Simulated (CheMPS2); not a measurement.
# AsH3 (arsine): DMRG/ANO-RCC-MB

What is the vertical ionisation energy of AsH3 (arsine) at DMRG/ANO-RCC-MB? 

Program for the calculation: CheMPS2 1.8.12.

4 further runs of the same task are left out: 4 set aside as unsound or not needed.

## 1. The molecule

AsH3 has 4 atoms, charge 0, and is taken as a singlet. SMILES: `[AsH3]`. Geometry: relaxed at PBE0-D4/def2-TZVP.

Bond lengths: As1–H2 1.522 Å, As1–H3 1.522 Å, As1–H4 1.522 Å. Angles: H2–As1–H3 92.0°, H2–As1–H4 92.0°, H3–As1–H4 92.0°.

## 2. A single-point energy at DMRG/ANO-RCC-MB

Contents of integrals.py:

```python
from pyscf import ao2mo, cc, dft, gto, mcscf, mp, scf
from pyscf.tools import fcidump

geom = """
As
H 1 1.521686
H 1 1.521665 2 91.98507
H 1 1.52171 3 91.98753 2 92.058
"""
mol = gto.M(
    atom=geom,
    basis="ano-rcc-mb",
    verbose=3,
    max_memory=2000,
)
print("nao                           : %d" % (mol.nao))
mf = scf.RHF(mol)
mf.conv_tol = 1e-10
mf.max_cycle = 200
mf.kernel()
if not mf.converged:
    mf = mf.newton().run(mf.mo_coeff, mf.mo_occ)
print("reference energy              : %.10f" % (mf.e_tot))
ref = mf
pt = mp.MP2(ref, frozen=9).run()
mycc = cc.CCSD(ref, frozen=9)
mycc.max_cycle = 150
mycc.kernel()
print(f"MP2 total energy              : {pt.e_tot:.10f}")
if mycc.converged:
    print("E(CCSD)                       : %.10f" % (mycc.e_tot))
    print(f"E(CCSD(T))                    : {mycc.e_tot + mycc.ccsd_t():.10f}")
    print("T1                            : %.4f" % (mycc.get_t1_diagnostic()))
ks = dft.RKS(mol, xc="hse06").set(conv_tol=1e-9, verbose=3).run()
if ks.converged:
    print(f"E(HSE06)                      : {ks.e_tot:.8f}")
ks = dft.RKS(mol, xc="tpssh").set(conv_tol=1e-9, verbose=3).run()
if ks.converged:
    print("E(TPSSh)                      : %.8f" % (ks.e_tot))
ks = dft.RKS(mol, xc="revpbe").set(conv_tol=1e-9, verbose=3).run()
if ks.converged:
    print(f"E(revPBE)                     : {ks.e_tot:.8f}")
ks = dft.RKS(mol, xc="bhandhlyp").set(conv_tol=1e-9, verbose=3).run()
if ks.converged:
    print("E(BHLYP)                      : %.8f" % (ks.e_tot))
ks = dft.RKS(mol, xc="r2scan").set(conv_tol=1e-9, verbose=3).run()
if ks.converged:
    print("E(r2SCAN)                     : %.8f" % (ks.e_tot))
occ_no, mo = mcscf.addons.make_natural_orbitals(mp.MP2(mf, frozen=9).run())
mf.mo_coeff = mo
cas = mcscf.CASCI(mf, 12, 18)
h1, ecore = cas.get_h1eff()
fcidump.from_integrals("FCIDUMP", h1, cas.get_h2eff(), 12, 18, nuc=ecore, ms=0)
ci = mcscf.CASCI(mf, 12, (9, 9))
ci.fix_spin_(ss=0)
ci.fcisolver.conv_tol = 1e-10
ci.fcisolver.max_cycle = 200
ci.kernel()
print(f"FCI energy                    : {ci.e_tot:.10f}")
```

Contents of dmrg.input:

```
FCIDUMP = FCIDUMP
GROUP = 0
MULTIPLICITY = 1
NELECTRONS = 18
IRREP = 0
EXCITATION = 0
SWEEP_STATES = 25, 50, 100, 100
SWEEP_ENERGY_CONV = 1e-04, 1e-04, 1e-04, 1e-06
SWEEP_MAX_SWEEPS = 4, 3, 4, 6
SWEEP_NOISE_PREFAC = 0.05, 0.05, 0.005, 0.0
SWEEP_DVDSON_RTOL = 1e-04, 1e-04, 1e-04, 1e-05
NOCC = 0
NACT = 12
NVIR = 0
MOLCAS_FIEDLER = FALSE
PRINT_CORR = TRUE
TMP_FOLDER = .
```

Run with:

```sh
$ python integrals.py && chemps2 --file=dmrg.input
```

Output:

```text
$ python integrals.py
nao                           : 21
converged SCF energy = -2220.05958630543
reference energy              : -2220.0595863054
E(RMP2) = -2220.09557283829  E_corr = -0.0359865328567536
E(SCS-RMP2) = -2220.1025884702  E_corr = -0.0430021647686492
E(CCSD) = -2220.114740950622  E_corr = -0.05515464519412513
MP2 total energy              : -2220.0955728383
E(CCSD)                       : -2220.1147409506
CCSD(T) correction = -0.000104953426936855
E(CCSD(T))                    : -2220.1148459040
T1                            : 0.0034
converged SCF energy = -2221.59708353127
E(HSE06)                      : -2221.59708353
converged SCF energy = -2221.81966061284
E(TPSSh)                      : -2221.81966061
converged SCF energy = -2221.73485317532
E(revPBE)                     : -2221.73485318
converged SCF energy = -2221.83539502831
E(BHLYP)                      : -2221.83539503
converged SCF energy = -2221.8484846625
E(r2SCAN)                     : -2221.84848466
E(RMP2) = -2220.09557283829  E_corr = -0.0359865328567536
E(SCS-RMP2) = -2220.1025884702  E_corr = -0.0430021647686492
CASCI E = -2220.11487813219  E(CI) = -130.710196484706  S^2 = 0.0000000
FCI energy                    : -2220.1148781322

$ chemps2 --file=dmrg.input

Running chemps2 version 1.8.12 () with the following options:

   FCIDUMP            = FCIDUMP
   GROUP              = c1
   MULTIPLICITY       = 1
   NELECTRONS         = 18
   IRREP              = A
   EXCITATION         = 0
   SWEEP_STATES       = [ 25 ; 50 ; 100 ; 100 ]
   SWEEP_ENERGY_CONV  = [ 0.0001 ; 0.0001 ; 0.0001 ; 1e-06 ]
   SWEEP_MAX_SWEEPS   = [ 4 ; 3 ; 4 ; 6 ]
[... 44 lines left out ...]
***     Maximum discarded weight = 0
[... 25 lines left out ...]
***     Maximum discarded weight = 1.02432868731342e-05
[... 7 lines left out ...]
***     Maximum discarded weight = 1.32308334677207e-05
[... 6 lines left out ...]
***     Maximum discarded weight = 1.24242879406097e-05
[... 7 lines left out ...]
***     Maximum discarded weight = 1.15886536807476e-05
[... 6 lines left out ...]
***     Maximum discarded weight = 1.13403536629877e-05
[... 13 lines left out ...]
***     Minimum energy           = -2220.11487060535
[... 6 lines left out ...]
***     Minimum energy           = -2220.11487487957
[... 8 lines left out ...]
***     Maximum discarded weight during the last sweep     = 6.9871097202459e-07
[... 6 lines left out ...]
***     Maximum discarded weight = 8.18459172695499e-10
[... 6 lines left out ...]
***     Maximum discarded weight = 3.31555660872763e-09
[... 13 lines left out ...]
***     Minimum energy           = -2220.11487813048
[... 6 lines left out ...]
***     Minimum energy           = -2220.11487813055
[... 8 lines left out ...]
***     Maximum discarded weight during the last sweep     = 3.42863975626706e-09
[... 61 lines left out ...]
   Columns 1 to 8

    0.000046    0.000002    0.000002    0.000001    0.000001    0.000007    0.000004    0.000008
    0.000002    0.000040    0.000003    0.000001    0.000001    0.000013    0.000002    0.000002
    0.000002    0.000003    0.000040    0.000001    0.000001    0.000013    0.000002    0.000003
[... 8 lines of this table left out ...]
   -0.000052   -0.000028   -0.000028   -0.000014   -0.000014   -0.003973   -0.014796   -0.016974

   Columns 9 to 12

    0.000008   -0.000013   -0.000013   -0.000052
    0.000003   -0.000030   -0.000007   -0.000028
    0.000002   -0.000007   -0.000030   -0.000028
[... 8 lines of this table left out ...]
   -0.016969    0.008255    0.008257    0.036337

--------------------------------------------------------
Singlet diradical correlation function = < d_i,up d_j,down > + < d_i,down d_j,up > - < d_i,up > * < d_j,down > - < d_i,down > * < d_j,up >
Hamiltonian index order is used!

   Columns 1 to 8

   -0.000000    0.000001    0.000001    0.000001    0.000001    0.000007    0.000004    0.000004
    0.000001   -0.000000    0.000002    0.000001    0.000000    0.000009    0.000001    0.000001
    0.000001    0.000002   -0.000000    0.000000    0.000001    0.000009    0.000001    0.000002
[... 8 lines of this table left out ...]
    0.000021    0.000012    0.000012    0.000011    0.000011    0.000894    0.004424    0.004221

   Columns 9 to 12

    0.000004    0.000006    0.000006    0.000021
    0.000002    0.000020    0.000003    0.000012
    0.000001    0.000003    0.000020    0.000012
[... 8 lines of this table left out ...]
    0.004219    0.008135    0.008137   -0.000145

--------------------------------------------------------
Two-orbital mutual information = 0.5 * ( s1(i) + s1(j) - s2(i,j) ) * ( 1 - delta(i,j) )
Hamiltonian index order is used!

   Columns 1 to 8

    0           0.000006    0.000006    0.000003    0.000003    0.000024    0.000027    0.000014
    0.000006    0           0.000013    0.000003    0.000002    0.000035    0.000009    0.000006
    0.000006    0.000013    0           0.000002    0.000003    0.000035    0.000009    0.000015
[... 8 lines of this table left out ...]
    0.000100    0.000051    0.000051    0.000020    0.000020    0.006241    0.022826    0.022261

   Columns 9 to 12

    0.000013    0.000014    0.000014    0.000100
    0.000012    0.000068    0.000007    0.000051
    0.000005    0.000007    0.000068    0.000051
[... 8 lines of this table left out ...]
    0.022246    0.020702    0.025889    0

--------------------------------------------------------
```

It took 24 s on 1 thread of Arm Neoverse V1, shared host; peak memory 0.19 GiB.

## 3. The doublet cation: a single-point energy at DMRG/ANO-RCC-MB

Contents of integrals.py:

```python
from pyscf import ao2mo, cc, dft, gto, mcscf, mp, scf
from pyscf.tools import fcidump

geom = """
As
H 1 1.521686
H 1 1.521665 2 91.98507
H 1 1.52171 3 91.98753 2 92.058
"""
mol = gto.M(
    atom=geom,
    basis="ano-rcc-mb",
    charge=1,
    spin=1,
    verbose=4,
)
print("basis functions = %d" % (mol.nao))
mf = scf.ROHF(mol)
mf.conv_tol = 1e-10
mf.max_cycle = 200
mf.kernel()
if not mf.converged:
    mf = mf.newton().run(mf.mo_coeff, mf.mo_occ)
print("E(HF) = %.10f" % (mf.e_tot))
# MP2, CCSD and CCSD(T) with the same frozen core
ref = scf.UHF(mol).run(mf.make_rdm1(), conv_tol=1e-10)
pt = mp.MP2(ref, frozen=9).run()
mycc = cc.CCSD(ref, frozen=9)
mycc.max_cycle = 150
mycc.kernel()
print(f"MP2 total energy = {pt.e_tot:.10f}")
if mycc.converged:
    print("E(CCSD) = %.10f" % (mycc.e_tot))
    print(f"CCSD(T) total energy = {mycc.e_tot + mycc.ccsd_t():.10f}")
# a few density functionals on the same geometry and basis
ks = dft.UKS(mol, xc="hse06").set(conv_tol=1e-9, verbose=3).run(mf.make_rdm1())
if ks.converged:
    print("E(HSE06) = %.8f" % (ks.e_tot))
ks = dft.UKS(mol, xc="tpssh").set(conv_tol=1e-9, verbose=3).run(mf.make_rdm1())
if ks.converged:
    print(f"E(TPSSh) = {ks.e_tot:.8f}")
ks = dft.UKS(mol, xc="revpbe").set(conv_tol=1e-9, verbose=3).run(mf.make_rdm1())
if ks.converged:
    print(f"E(revPBE) = {ks.e_tot:.8f}")
ks = dft.UKS(mol, xc="bhandhlyp").set(conv_tol=1e-9, verbose=3).run(mf.make_rdm1())
if ks.converged:
    print("E(BHLYP) = %.8f" % (ks.e_tot))
ks = dft.UKS(mol, xc="r2scan").set(conv_tol=1e-9, verbose=3).run(mf.make_rdm1())
if ks.converged:
    print(f"E(r2SCAN) = {ks.e_tot:.8f}")
# natural orbitals of MP2 give a compact matrix product state
occ_no, mo = mcscf.addons.make_natural_orbitals(mp.MP2(mf.to_uhf(), frozen=9).run())
mf.mo_coeff = mo
# FCIDUMP for the DMRG program
cas = mcscf.CASCI(mf, 12, 17)
h1, ecore = cas.get_h1eff()
fcidump.from_integrals("FCIDUMP", h1, cas.get_h2eff(), 12, 17, nuc=ecore, ms=1)
# FCI check
ci = mcscf.CASCI(mf, 12, (9, 8))
ci.fix_spin_(ss=0.75)
ci.fcisolver.conv_tol = 1e-10
ci.fcisolver.max_cycle = 200
ci.kernel()
print("exact diagonalisation = %.10f" % (ci.e_tot))
```

Contents of dmrg.input:

```
FCIDUMP = FCIDUMP
GROUP = 0
MULTIPLICITY = 2
NELECTRONS = 17
IRREP = 0
EXCITATION = 0
SWEEP_STATES = 12, 25, 50, 100, 100
SWEEP_ENERGY_CONV = 1e-04, 1e-04, 1e-04, 1e-04, 1e-06
SWEEP_MAX_SWEEPS = 2, 2, 3, 4, 6
SWEEP_NOISE_PREFAC = 0.5, 0.05, 0.05, 0.005, 0.0
SWEEP_DVDSON_RTOL = 3e-04, 3e-04, 3e-04, 3e-04, 3e-05
NOCC = 0
NACT = 12
NVIR = 0
MOLCAS_FIEDLER = TRUE
PRINT_CORR = TRUE
TMP_FOLDER = .
```

Run with:

```sh
$ python integrals.py && chemps2 --file=dmrg.input
```

Output:

```text
$ python integrals.py

[INPUT] verbose = 4
[INPUT] num. atoms = 4
[INPUT] num. electrons = 35
[INPUT] charge = 1
[INPUT] spin (= nelec alpha-beta = 2S) = 1
[INPUT] symmetry False subgroup None
[INPUT] Mole.unit = angstrom
[INPUT] Symbol           X                Y                Z      unit          X                Y                Z       unit  Magmom
[INPUT]  1 As     0.000000000000   0.000000000000   0.000000000000 AA    0.000000000000   0.000000000000   0.000000000000 Bohr   0.0
[INPUT]  2 H      1.521686000000   0.000000000000   0.000000000000 AA    2.875569787585   0.000000000000   0.000000000000 Bohr   0.0
[INPUT]  3 H     -0.052709070495   0.000000000000   1.520751829232 AA   -0.099605707515   0.000000000000   2.873804460680 Bohr   0.0
[INPUT]  4 H     -0.052752601698  -1.519813604720  -0.054636013954 AA   -0.099687969568  -2.872031473310  -0.103247102910 Bohr   0.0

nuclear repulsion = 35.1531783856357
number of shells = 6
number of NR pGTOs = 150
number of NR cGTOs = 21
basis = ano-rcc-mb
ecp = {}
CPU time:         0.67
basis functions = 21

******** <class 'pyscf.scf.rohf.ROHF'> ********
method = ROHF
initial guess = minao
damping factor = 0
level_shift factor = 0
DIIS = <class 'pyscf.scf.diis.CDIIS'>
diis_start_cycle = 1
diis_space = 8
diis_damp = 0
SCF conv_tol = 1e-10
SCF conv_tol_grad = None
SCF max_cycles = 200
direct_scf = True
direct_scf_tol = 1e-13
chkfile to save SCF result = tmpbx9tfvg9
max_memory 1800 MB (current use 121 MB)
[... 73 lines left out ...]
converged SCF energy = -2219.65869841213  <S^2> = 0.75059575  2S+1 = 2.0005957
[... 36 lines left out ...]
MP2 total energy = -2219.6935021883
[... 23 lines left out ...]
converged SCF energy = -2221.37812319309  <S^2> = 0.75011296  2S+1 = 2.000113
[... 32 lines left out ...]
converged SCF energy = -2221.40805189107  <S^2> = 0.75022805  2S+1 = 2.000228
[... 93 lines left out ...]
***     Minimum energy           = -2219.68515997732
[... 26 lines left out ...]
***     Maximum discarded weight = 0.000263852311113068
[... 13 lines left out ...]
***     Minimum energy           = -2219.71306131479
[... 14 lines left out ...]
***     Minimum energy           = -2219.7134790762
[... 7 lines left out ...]
***     Maximum discarded weight = 7.16847385254845e-06
[... 13 lines left out ...]
***     Minimum energy           = -2219.71374385188
[... 14 lines left out ...]
***     Minimum energy           = -2219.71380442482
[... 7 lines left out ...]
***     Maximum discarded weight = 9.00599157559021e-07
[... 13 lines left out ...]
***     Minimum energy           = -2219.71399766217
[... 14 lines left out ...]
***     Minimum energy           = -2219.71400204144
[... 7 lines left out ...]
***     Maximum discarded weight = 8.94246579659376e-08
[... 14 lines left out ...]
***     Maximum discarded weight = 1.22481839384732e-07
[... 14 lines left out ...]
***     Maximum discarded weight during the last sweep     = 1.22453499734751e-07
[... 61 lines left out ...]
   Columns 1 to 8

    0.000058    0.000001    0.000001    0.000001    0.000001    0.000018    0.000009    0.000003
    0.000001    0.000058    0.000001    0.000001    0.000001    0.000018    0.000003    0.000009
    0.000001    0.000001    0.000066    0.000001    0.000002    0.000018    0.000007    0.000008
[... 8 lines of this table left out ...]
   -0.000014   -0.000014   -0.000026   -0.000026   -0.000049   -0.009984   -0.017948   -0.017944

   Columns 9 to 12

   -0.000003   -0.000045   -0.000029   -0.000014
   -0.000003   -0.000029   -0.000045   -0.000014
   -0.000009   -0.000044   -0.000026   -0.000026
[... 8 lines of this table left out ...]
   -0.001519    0.006978    0.006979    0.033567

--------------------------------------------------------
Singlet diradical correlation function = < d_i,up d_j,down > + < d_i,down d_j,up > - < d_i,up > * < d_j,down > - < d_i,down > * < d_j,up >
Hamiltonian index order is used!

   Columns 1 to 8

   -0.000000    0.000001    0.000001    0.000001    0.000001    0.000011    0.000004    0.000003
    0.000001   -0.000000    0.000001    0.000001    0.000001    0.000011    0.000003    0.000004
    0.000001    0.000001   -0.000000    0.000001    0.000001    0.000016    0.000003    0.000003
[... 8 lines of this table left out ...]
    0.000008    0.000008    0.000013    0.000013    0.000028    0.002707    0.003580    0.003579

   Columns 9 to 12

   -0.000004    0.000024    0.000015    0.000008
   -0.000004    0.000011    0.000019    0.000008
   -0.000002    0.000021    0.000012    0.000013
[... 8 lines of this table left out ...]
   -0.001928    0.006879    0.006880   -0.000136

--------------------------------------------------------
Two-orbital mutual information = 0.5 * ( s1(i) + s1(j) - s2(i,j) ) * ( 1 - delta(i,j) )
Hamiltonian index order is used!

   Columns 1 to 8

    0           0.000003    0.000004    0.000004    0.000003    0.000032    0.000014    0.000012
    0.000003    0           0.000004    0.000004    0.000003    0.000032    0.000014    0.000014
    0.000004    0.000004    0           0.000004    0.000006    0.000037    0.000011    0.000011
[... 8 lines of this table left out ...]
    0.000017    0.000017    0.000035    0.000035    0.000087    0.014032    0.020597    0.020575

   Columns 9 to 12

    0.000015    0.000082    0.000040    0.000017
    0.000015    0.000031    0.000067    0.000017
    0.000016    0.000064    0.000027    0.000035
[... 8 lines of this table left out ...]
    0.007937    0.017432    0.017961    0

--------------------------------------------------------
```

It took 36 s on 1 thread of Arm Neoverse V1, shared host; peak memory 0.2 GiB.

## 4. Outcome

At DMRG/ANO-RCC-MB, 9 core orbitals frozen:

| quantity | value |
| --- | --- |
| run 1, DMRG/ANO-RCC-MB: total energy | -2220.11488 Eh |
| run 1, DMRG/ANO-RCC-MB: T1 diagnostic of the CCSD step | 0.003 |
| doublet cation: total energy | -2219.71400 Eh |
| vertical ionisation energy (to the doublet cation) | 10.908 eV |

What this shows: The vertical ionisation energy comes to 10.91 eV (1052 kJ/mol). In a minimal basis such a difference can be off by several eV, whatever the method. The basis (run 1, DMRG/ANO-RCC-MB) was made for a relativistic Hamiltonian, but the run is non-relativistic. The basis (doublet cation) was made for a relativistic Hamiltonian, but the run is non-relativistic.
